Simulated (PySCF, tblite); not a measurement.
# C₂H₈GeOSi₂: geometry, infrared bands and NMR shifts

Aim: predict the infrared bands and NMR shifts of C₂H₈GeOSi₂ (`C#C[Si@H]([SiH3])[O][GeH3]`).

The runs use tblite 0.8.0 and PySCF 2.14.0, with density-fitted response routines of our own; the level of theory stands in each step. All values are computed, except where a source is named. Atoms count from 0, in the outputs and in this text.

## Step 1: Starting geometry

14 atoms, charge 0, multiplicity 1; geometry from: force field or distance geometry start.

Bonds of the start (Å): C0–C1 1.19, C1–Si2 1.83, Si2–Si3 2.23, Si2–O4 1.72, O4–Ge5 1.79, C0–H6 1.07, Si2–H7 1.47, Si3–H8 1.48, Si3–H9 1.46, Si3–H10 1.48, Ge5–H11 1.55, Ge5–H12 1.56, Ge5–H13 1.55.

## Step 2: Geometry optimisation with GFN2-xTB

What the job is given:

```
{"job": {"kind": "relax", "xc": "GFN2-xTB", "basis": "xTB"}, "charge": 0, "multiplicity": 1}
C     -2.359500     2.488800     0.192900
C     -1.503700     1.678300     0.018400
Si    -0.181400     0.437200    -0.217900
Si    -1.148700    -1.554100    -0.497000
O      0.828300     0.422000     1.173000
Ge     2.400300    -0.230700     0.612200
H     -3.130900     3.213000     0.335600
H      0.558200     0.807500    -1.436300
H     -0.107200    -2.579700    -0.728800
H     -2.068600    -1.514000    -1.632600
H     -1.903500    -1.907700     0.725100
H      3.017600     0.698600    -0.459300
H      3.368900    -0.301000     1.832500
H      2.229300    -1.658500     0.035100
```

Command:

```bash
$ OMP_NUM_THREADS=1 python probes_run.py task.json out
```

This one command runs all jobs of the session in turn.

Standard output:

```text
step      E/eV     max force
  0    -483.47961    1.868
  1    -483.55432    3.035
  2    -483.64928    1.542
  3    -483.69927    0.715
  4    -483.76810    0.539
  5    -483.79108    0.425
  6    -483.81209    0.465
  7    -483.83943    0.472
  8    -483.86144    0.397
  9    -483.87782    0.318
 10    -483.88851    0.293
 11    -483.89731    0.286
 12    -483.90896    0.366
 13    -483.92261    0.377
 14    -483.93301    0.339
 15    -483.93873    0.209
 16    -483.94318    0.256
 17    -483.95031    0.421
 18    -483.96190    0.485
 19    -483.97637    0.391
 20    -483.98695    0.352
 21    -483.99433    0.286
 22    -484.00189    0.315
 23    -484.00762    0.257
 24    -484.01231    0.216
 25    -484.01587    0.136
 26    -484.01896    0.172
 27    -484.02246    0.211
 28    -484.02664    0.167
 29    -484.02991    0.128
 30    -484.03180    0.105
 31    -484.03372    0.113
 32    -484.03659    0.173
 33    -484.04059    0.234
 34    -484.04538    0.226
 35    -484.04992    0.199
 36    -484.05360    0.137
 37    -484.05676    0.154
 38    -484.06015    0.124
 39    -484.06355    0.176
 40    -484.06576    0.157
 41    -484.06738    0.145
 42    -484.06923    0.121
 43    -484.07193    0.190
 44    -484.07376    0.154
 45    -484.07577    0.116
 46    -484.07660    0.075
 47    -484.07702    0.062
 48    -484.07760    0.085
 49    -484.07836    0.112
 50    -484.07911    0.076
 51    -484.07959    0.114
 52    -484.07987    0.045
 53    -484.08010    0.052
 54    -484.08038    0.036
 55    -484.08055    0.025
 56    -484.08065    0.025
 57    -484.08073    0.030
 58    -484.08084    0.048
 59    -484.08098    0.038
 60    -484.08110    0.038
 61    -484.08117    0.018
 62    -484.08122    0.019
 63    -484.08127    0.030
 64    -484.08136    0.041
 65    -484.08147    0.043
 66    -484.08157    0.035
 67    -484.08164    0.018
 68    -484.08168    0.014
 69    -484.08172    0.016
 70    -484.08176    0.020
 71    -484.08183    0.030
 72    -484.08207    0.064
 73    -484.07788    0.327
 74    -484.08228    0.075
 75    -484.08249    0.094
 76    -484.08301    0.071
 77    -484.08194    0.243
 78    -484.08413    0.074
 79    -484.08513    0.088
 80    -484.07567    0.403
 81    -484.08486    0.248
 82    -484.08150    0.458
 83    -484.08762    0.059
 84    -484.09041    0.202
 85    -484.08764    0.594
 86    -484.09342    0.168
 87    -484.09529    0.131
 88    -484.09908    0.161
 89    -484.10186    0.060
 90    -484.10380    0.106
 91    -484.10493    0.069
 92    -484.10522    0.048
 93    -484.10540    0.031
 94    -484.10560    0.036
 95    -484.10583    0.051
 96    -484.10607    0.035
 97    -484.10624    0.024
 98    -484.10635    0.031
 99    -484.10642    0.023
100    -484.10646    0.030
101    -484.10649    0.027
102    -484.10650    0.020
103    -484.10652    0.010
```

Along the way: (not every step is listed) (the energy doesn't fall at every step)

| step | energy from step 0 (eV) | largest force (eV/Å) |
| --- | --- | --- |
| 0 | 0.0000 | 1.8684 |
| 1 | -0.0747 | 3.0348 |
| 2 | -0.1697 | 1.5418 |
| 3 | -0.2197 | 0.7147 |
| 4 | -0.2885 | 0.5386 |
| 5 | -0.3115 | 0.4252 |
| 6 | -0.3325 | 0.4653 |
| 7 | -0.3598 | 0.4722 |
| 8 | -0.3818 | 0.3974 |
| 17 | -0.4707 | 0.4214 |
| 26 | -0.5394 | 0.1724 |
| 35 | -0.5703 | 0.1993 |
| 44 | -0.5942 | 0.1537 |
| 53 | -0.6005 | 0.0517 |
| 62 | -0.6016 | 0.0186 |
| 71 | -0.6022 | 0.0298 |
| 80 | -0.5961 | 0.4027 |
| 89 | -0.6223 | 0.0600 |
| 98 | -0.6267 | 0.0313 |
| 99 | -0.6268 | 0.0230 |
| 100 | -0.6269 | 0.0304 |
| 101 | -0.6269 | 0.0269 |
| 102 | -0.6269 | 0.0200 |
| 103 | -0.6269 | 0.0099 |

Distances of close pairs at the start and the end, largest changes first:

| bond | before (Å) | after (Å) | change (Å) |
| --- | --- | --- | --- |
| Si2–Ge5 | 2.793 | 3.213 | +0.420 |
| Si2–Si3 | 2.231 | 2.309 | +0.078 |
| Si2–O4 | 1.719 | 1.642 | -0.077 |
| O4–Ge5 | 1.792 | 1.724 | -0.069 |
| Ge5–H12 | 1.560 | 1.500 | -0.060 |
| Ge5–H11 | 1.547 | 1.495 | -0.052 |
| Ge5–H13 | 1.549 | 1.502 | -0.048 |
| C1–Si2 | 1.829 | 1.861 | +0.032 |

The next job starts from the end point, and lists it.

## Step 3: Vibrational analysis with GFN2-xTB

What the job is given:

```
{"job": {"kind": "ir", "xc": "GFN2-xTB", "basis": "xTB"}, "charge": 0, "multiplicity": 1}
C     -1.788454     2.418234     0.772863
C     -1.221889     1.620310     0.073145
Si    -0.326857     0.354032    -0.956355
Si    -1.254513    -1.739532    -0.659860
O      1.250591     0.355729    -0.502157
Ge     2.362637    -0.011670     0.762405
H     -2.284496     3.123616     1.377294
H     -0.208343     0.907610    -2.312459
H     -0.297236    -2.838410    -0.853741
H     -2.341087    -1.947011    -1.622234
H     -1.826896    -1.938210     0.678552
H      3.651322     0.577814     0.285138
H      1.862217     0.624305     2.024833
H      2.422327    -1.507290     0.885521
```

Standard output:

```text
mode    cm-1     km/mol
  1      16.1      0.02
  2      21.3      0.44
  3      41.7      0.32
  4      51.3      0.80
  5      84.6      0.05
  6     148.8      3.98
  7     173.1      5.94
  8     254.6     22.59
  9     301.7     37.19
 10     387.3      2.32
 11     438.1     34.94
 12     464.3     65.41
 13     473.9      2.39
 14     576.3     93.30
 15     591.0     50.11
 16     600.9    228.42
 17     654.9    144.88
 18     680.5    171.33
 19     683.6     65.15
 20     710.3    351.00
 21     747.2    378.99
 22     791.3     81.87
 23     797.5    297.71
 24     803.6    314.60
 25     806.4    164.41
 26     818.6    182.42
 27     916.9    315.78
 28    1937.0     82.28
 29    2009.4    459.86
 30    2042.8    442.97
 31    2165.5    212.59
 32    2197.4     20.25
 33    2198.3    379.55
 34    2210.2    302.46
 35    2235.0    386.83
 36    3344.4      2.35
```

Which atoms move in the most intense modes:

| cm⁻¹ | km/mol | atoms |
| --- | --- | --- |
| 710 | 351.0 | H7 49 %, Si2 20 % |
| 747 | 379.0 | H11 24 %, H13 22 %, H12 21 %, H7 18 % |
| 804 | 314.6 | H11 42 %, H12 20 %, H9 13 %, H13 12 % |
| 917 | 315.8 | O4 67 %, Si2 19 % |
| 2009 | 459.9 | H12 53 %, H13 43 % |
| 2043 | 443.0 | H11 80 %, H12 14 % |
| 2198 | 379.6 | H8 69 %, C1 13 % |
| 2235 | 386.8 | H9 96 % |

## Step 4: Shielding tensors: PBE0/pcSseg-1

Settings changed since step 3:

```diff
@@ -1,2 +1,2 @@
-{"job": {"kind": "ir", "xc": "GFN2-xTB", "basis": "xTB"}, "charge": 0, "multiplicity": 1}
+{"job": {"kind": "nmr", "xc": "PBE0", "basis": "pcSseg-1"}, "charge": 0, "multiplicity": 1}
 C     -1.788454     2.418234     0.772863
```

Level: GIAO PBE0/pcSseg-1 NMR shielding, non-relativistic, gas phase.

Standard output:

```text
coarse grid: 55560 points
cycle   1  E = -2811.0918755436  dE = -1.608e-01  |g| = 1.193e+00  |ddm| = 3.603e+00
cycle   2  E = -2810.7423573048  dE =  3.495e-01  |g| = 1.762e+00  |ddm| = 2.192e+00
cycle   3  E = -2811.2420804167  dE = -4.997e-01  |g| = 3.473e-01  |ddm| = 1.752e+00
cycle   4  E = -2811.2637264822  dE = -2.165e-02  |g| = 7.812e-02  |ddm| = 3.119e-01
cycle   5  E = -2811.2640858837  dE = -3.594e-04  |g| = 4.551e-02  |ddm| = 7.125e-02
cycle   6  E = -2811.2645948148  dE = -5.089e-04  |g| = 8.318e-03  |ddm| = 3.331e-02
cycle   7  E = -2811.2646092343  dE = -1.442e-05  |g| = 1.720e-03  |ddm| = 7.088e-03
cycle   8  E = -2811.2646099032  dE = -6.689e-07  |g| = 3.053e-04  |ddm| = 2.115e-03
final grid: 113496 points
cycle   9  E = -2811.2646359870  dE = -1.112e-08  |g| = 3.632e-04  |ddm| = 1.431e-03
cycle  10  E = -2811.2646359351  dE =  5.191e-08  |g| = 5.785e-04  |ddm| = 8.752e-04
cycle  11  E = -2811.2646360186  dE = -8.352e-08  |g| = 1.438e-04  |ddm| = 5.139e-04
cycle  12  E = -2811.2646360238  dE = -5.254e-09  |g| = 1.030e-05  |ddm| = 1.128e-04
cycle  13  E = -2811.2646360238  dE = -1.228e-11  |g| = 5.978e-06  |ddm| = 1.210e-05
converged SCF energy = -2811.2646360238

GIAO shielding tensors (ppm)
atom      isotropic    diamagn.    paramagn.     s11        s22        s33       span
  0 C       81.999     260.887    -178.888      2.992      7.184    235.822    232.830
  1 C       95.630     262.845    -167.215     -5.156      2.001    290.045    295.202
  2 Si     381.291     879.729    -498.438    314.561    374.713    454.599    140.037
  3 Si     469.114     880.901    -411.787    449.483    476.102    481.758     32.275
  4 O      336.200     404.596     -68.396    228.919    369.019    410.661    181.742
  5 Ge    1419.253    2756.574   -1337.321   1303.160   1324.341   1630.258    327.098
  6 H       29.486      33.394      -3.909     24.757     24.785     38.914     14.158
  7 H       25.946      28.129      -2.184     22.534     24.127     31.176      8.642
  8 H       28.150      29.663      -1.513     24.575     26.760     33.114      8.539
  9 H       28.440      28.674      -0.235     25.354     25.740     34.225      8.871
 10 H       28.181      29.947      -1.766     25.191     26.506     32.847      7.656
 11 H       26.783      28.241      -1.458     19.713     22.308     38.330     18.616
 12 H       26.633      29.546      -2.913     19.554     23.453     36.891     17.336
 13 H       26.744      29.380      -2.636     19.569     23.448     37.215     17.646
```

It took 65 s on 1 thread of Arm Neoverse N1, shared host; peak memory 0.84 GiB.

Shifts follow as δ = σ(reference) − σ, with reference shieldings (ppm) from runs at the same level and on the same kind of geometry: 1H TMS 31.72, 13C TMS 186.9, 29Si TMS 349.2, 17O H2O 336.1, 73Ge GeMe4 1331. The references are single molecules in the gas phase, so shifts against H2O, NH3, PH3, H3PO4 or CFCl3 are not on the usual liquid scales and can be off by tens of ppm. Atoms listed in one row are averaged.

| atoms | environment | σ (ppm) | δ (ppm) |
| --- | --- | --- | --- |
| C0 | terminal alkyne carbon | 82.0 | 104.9 |
| C1 | alkyne carbon | 95.6 | 91.3 |
| H7 | hydrogen on a silicon bonded to C, O, Si | 25.95 | 5.77 |
| H11, H12, H13 | hydrogen on a germanium bonded to O | 26.72 | 5.00 |
| H8, H9, H10 | hydrogen on a silicon bonded to Si | 28.26 | 3.46 |
| H6 | hydrogen on a terminal alkyne carbon | 29.49 | 2.23 |
| Si2 | silicon bonded to C, O, Si, H | 381.3 | -32.1 |
| Si3 | silicon bonded to Si, 3 H | 469.1 | -120.0 |
| O4 | oxygen bonded to Ge, Si | 336.2 | -0.1 |
| Ge5 | germanium bonded to O, 3 H | 1419 | -88 |

The run also stored atomic charges by several schemes (e):

| atoms | Mulliken | IAO | Hirshfeld | ESP fit |
| --- | --- | --- | --- | --- |
| C0 | -0.20 | -0.19 | -0.08 | -0.35 |
| C1 | -0.19 | -0.34 | -0.16 | -0.13 |
| Si2 | 0.80 | 0.89 | 0.35 | 0.47 |
| Si3 | 0.12 | 0.25 | 0.21 | 0.14 |
| O4 | -0.83 | -0.86 | -0.32 | -0.41 |
| Ge5 | 0.57 | 0.76 | 0.40 | 0.44 |

Mayer bond orders: C0–C1 2.56, C1–Si2 0.86, Si2–Si3 0.90, Si2–O4 0.97, O4–Ge5 0.75.

Orbitals, density, ELF and potential are computed afterwards from the orbital file.

Frontier orbitals at PBE0/pcSseg-1, with the share of their density that lies nearest to each atom:

| orbital | energy (eV) | lies on |
| --- | --- | --- |
| HOMO | -7.83 | C0 18 %; Si3 16 %; O4 15 % |
| LUMO | -0.88 | Si2 20 %; C0, C1 about 13 % each; O4 11 % |

ELF in a plane through or near 4 of the atoms.

Values, 10 rows by 14 columns:
```
0.00 0.00 0.00 0.00 0.00 0.00 0.00 0.00 0.00 0.00 0.00 0.00 0.00 0.00
0.00 0.00 0.00 0.00 0.00 0.00 0.00 0.00 0.01 0.16 0.01 0.00 0.00 0.00
0.00 0.00 0.00 0.00 0.00 0.00 0.00 0.28 0.59 0.98 0.59 0.00 0.00 0.00
0.00 0.00 0.01 0.05 0.34 0.21 0.02 0.60 0.87 0.69 0.48 0.03 0.00 0.00
0.00 0.00 0.43 0.44 0.25 0.35 0.06 0.36 0.74 0.60 0.24 0.00 0.00 0.00
0.00 0.00 0.15 0.33 0.52 0.17 0.22 0.34 0.65 0.09 0.01 0.00 0.00 0.00
0.00 0.00 0.05 0.94 1.00 0.46 0.02 0.39 0.73 0.32 0.76 0.15 0.00 0.00
0.00 0.00 0.00 0.01 0.05 0.00 0.97 1.00 0.89 0.75 0.96 0.28 0.00 0.00
0.00 0.00 0.00 0.00 0.00 0.00 0.25 0.89 0.32 0.01 0.01 0.00 0.00 0.00
0.00 0.00 0.00 0.00 0.00 0.00 0.00 0.00 0.00 0.00 0.00 0.00 0.00 0.00
```
The map spans 12.4 Å across and 12.1 Å up, centred on the molecule. Atoms in the plane (x, y in Å): C0 (1.7, 2.6), Si3 (1.3, -1.8), Ge5 (-2.5, 0.2), H8 (0.3, -2.9).

On the surface of density 0.002 e/bohr³ the electrostatic potential runs from -0.88 V near O4 to 1.56 V near H6.

## Step 5: Outcome

| quantity | value |
| --- | --- |
| strongest single infrared mode (GFN2-xTB) | 2009 cm⁻¹, 460 km/mol |
| zero-point energy (GFN2-xTB) | 47.7 kcal/mol |
| 13C shifts against TMS (PBE0/pcSseg-1) | 104.9, 91.3 ppm |
| 1H shifts against TMS (PBE0/pcSseg-1, means over atoms taken as alike) | 5.77, 5.00, 3.46, 2.23 ppm |
| 29Si shifts against TMS (PBE0/pcSseg-1) | -32.1, -120.0 ppm |
| 17O shifts against H2O (PBE0/pcSseg-1) | -0.1 ppm |
| 73Ge shifts against GeMe4 (PBE0/pcSseg-1) | -88 ppm |
| surface potential, least and greatest | -0.88 V and 1.56 V |

What this shows: Over 103 steps the energy fell by 0.627 eV; of the close pairs, Si2–Ge5 changed most, 2.793 to 3.213 Å. All 36 modes are real, so the xTB geometry is a minimum. The strongest single mode, at 2009 cm⁻¹, moves mainly H12 and H13. GFN2-xTB is a fitted tight-binding method: band positions and strengths are rough. Its intensities can rank the bands wrongly. At PBE0/pcSseg-1: The largest span, 327 ppm, is at Ge5, where the paramagnetic term is -1337 ppm. By nearest atom (PBE0/pcSseg-1), the HOMO sits on C0 18 %; Si3 16 % and the LUMO on Si2 20 %; C0, C1 about 13 % each. Spin-orbit coupling is left out, which matters for shieldings and couplings at and beside the heavy atoms.
